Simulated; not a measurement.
# CH₉NSiSn, SMILES [CH3][SnH2][NH][SiH3]: a geometry optimisation

With the program, Python API.

Typed at the interpreter:
```pycon
>>> import itertools
>>> import dft as az
>>> from ase.data import atomic_numbers, covalent_radii
>>> import numpy as np
>>> BASIS_SET = "def2-SVP"
>>> FUNCTIONAL = "pbe0"
>>> geometry_ang = [
...     ("C", (-1.1795, 1.3126, -0.781)),
...     ("Sn", (0.2467, -0.1146, -1.2941)),
...     ("N", (0.2634, -1.5678, 0.1493)),
...     ("Si", (0.9672, -0.784, 1.6581)),
...     ("H", (-2.2066, 0.8521, -0.6671)),
...     ("H", (-0.9346, 1.8894, 0.1429)),
...     ("H", (-1.278, 2.1009, -1.6106)),
...     ("H", (-0.1225, -0.8247, -2.8364)),
...     ("H", (1.8248, 0.6703, -1.3641)),
...     ("H", (-0.6921, -1.8473, 0.365)),
...     ("H", (2.2273, -0.2439, 1.4531)),
...     ("H", (-0.0027, 0.2923, 2.0797)),
...     ("H", (0.907, -1.7703, 2.7199)),
... ]
>>> geometry = az.Crystal.molecule()
>>> for symbol, xyz in geometry_ang:
...     geometry = geometry.atom(symbol, xyz)
...
>>> model = geometry.calculation().basis(gaussian=BASIS_SET).functional(FUNCTIONAL)
>>> symbols = [site.symbol for site in geometry.cartesian_sites]
>>> start = np.array([site.position_ang for site in geometry.cartesian_sites], dtype=float)
>>> def progress(event):
...     if event["event"] == "relax_step":
...         row = event["data"]
...         print(f"step {row['step']:3d}  E = {row['lagrangian_ev']:.6f} eV  largest force component {row['allowed_force_max_ev_ang']:.4f} eV/A")
...
>>> report = model.relax(force_tolerance=0.02).session().plan().execute(on_event=progress).report
step   1  E = -16371.179311 eV  largest force component 3.6326 eV/A
step   2  E = -16371.588506 eV  largest force component 1.5870 eV/A
step   3  E = -16371.716594 eV  largest force component 1.0714 eV/A
step   4  E = -16371.788335 eV  largest force component 0.2585 eV/A
step   5  E = -16371.819460 eV  largest force component 0.2520 eV/A
step   6  E = -16371.833317 eV  largest force component 0.0334 eV/A
step   7  E = -16371.834007 eV  largest force component 0.1750 eV/A
step   8  E = -16371.840141 eV  largest force component 0.0343 eV/A
step   9  E = -16371.840864 eV  largest force component 0.1268 eV/A
step  10  E = -16371.842258 eV  largest force component 0.0499 eV/A
step  11  E = -16371.842962 eV  largest force component 0.0422 eV/A
step  12  E = -16371.843386 eV  largest force component 0.0327 eV/A
step  13  E = -16371.843719 eV  largest force component 0.0231 eV/A
step  14  E = -16371.843832 eV  largest force component 0.0170 eV/A
step  15  E = -16371.843895 eV  largest force component 0.0081 eV/A
>>> end = np.array(report["positions_ang"])
>>> print(f"E = {report['free_energy_ev']:.6f} eV = {report['free_energy_ev'] / 27.211386246:.7f} Ha")
E = -16371.843932 eV = -601.6541673 Ha
>>> print("converged:", report["converged"], " doubts:", report["published_state_doubts"] or "none")
converged: True  doubts: none
>>> # pairs closer than 1.2 times the sum of covalent radii, before or after
>>> radius = [covalent_radii[atomic_numbers[s]] for s in symbols]
>>> span = lambda where, i, j: np.linalg.norm(where[i] - where[j])
>>> bonded = [(i, j) for i, j in itertools.combinations(range(len(symbols)), 2) if min(span(start, i, j), span(end, i, j)) < 1.2 * (radius[i] + radius[j])]
>>> print("pair        before    after (A)")
pair        before    after (A)
>>> for i, j in bonded:
...     print(f"{symbols[i]}{i}-{symbols[j]}{j}".ljust(10), f"{span(start, i, j):8.4f} {span(end, i, j):8.4f}")
...
C0-Sn1       2.0819   2.1492
C0-H4        1.1314   1.0993
C0-H5        1.1164   1.0994
C0-H6        1.1486   1.0998
Sn1-N2       2.0483   2.0498
Sn1-H7       1.7376   1.7177
Sn1-H8       1.7639   1.7150
N2-Si3       1.8402   1.7277
N2-H9        1.0186   1.0164
Si3-H10      1.3862   1.4973
Si3-H11      1.5089   1.5029
Si3-H12      1.4505   1.5005
>>> charges = report["charge_distribution"]
>>> print("dipole moment", round(4.803205 * float(np.linalg.norm(charges["dipole_moment_e_ang"])), 3), "D")
dipole moment 1.756 D
>>> print("Mulliken:", [(s, round(q, 3)) for s, q in zip(symbols, charges["mulliken_charges_e"])])
Mulliken: [('C', -0.36), ('Sn', 0.614), ('N', -0.63), ('Si', 0.463), ('H', 0.081), ('H', 0.084), ('H', 0.078), ('H', -0.095), ('H', -0.091), ('H', 0.163), ('H', -0.102), ('H', -0.106), ('H', -0.099)]
```

Total energies depend on the basis set; only differences at equal settings carry meaning. The end point is the stationary point reached from this start; no frequency run checks that it is a minimum, and the basis set is modest. def2 sets replace the cores of elements past krypton by effective core potentials. Finished in 80 s on 1 thread of Intel(R) Xeon(R) 6975P-C (Granite Rapids) (shared host), peak memory 0.37 GiB.

(Lines on the test bed's own set-up are left out of the output.)
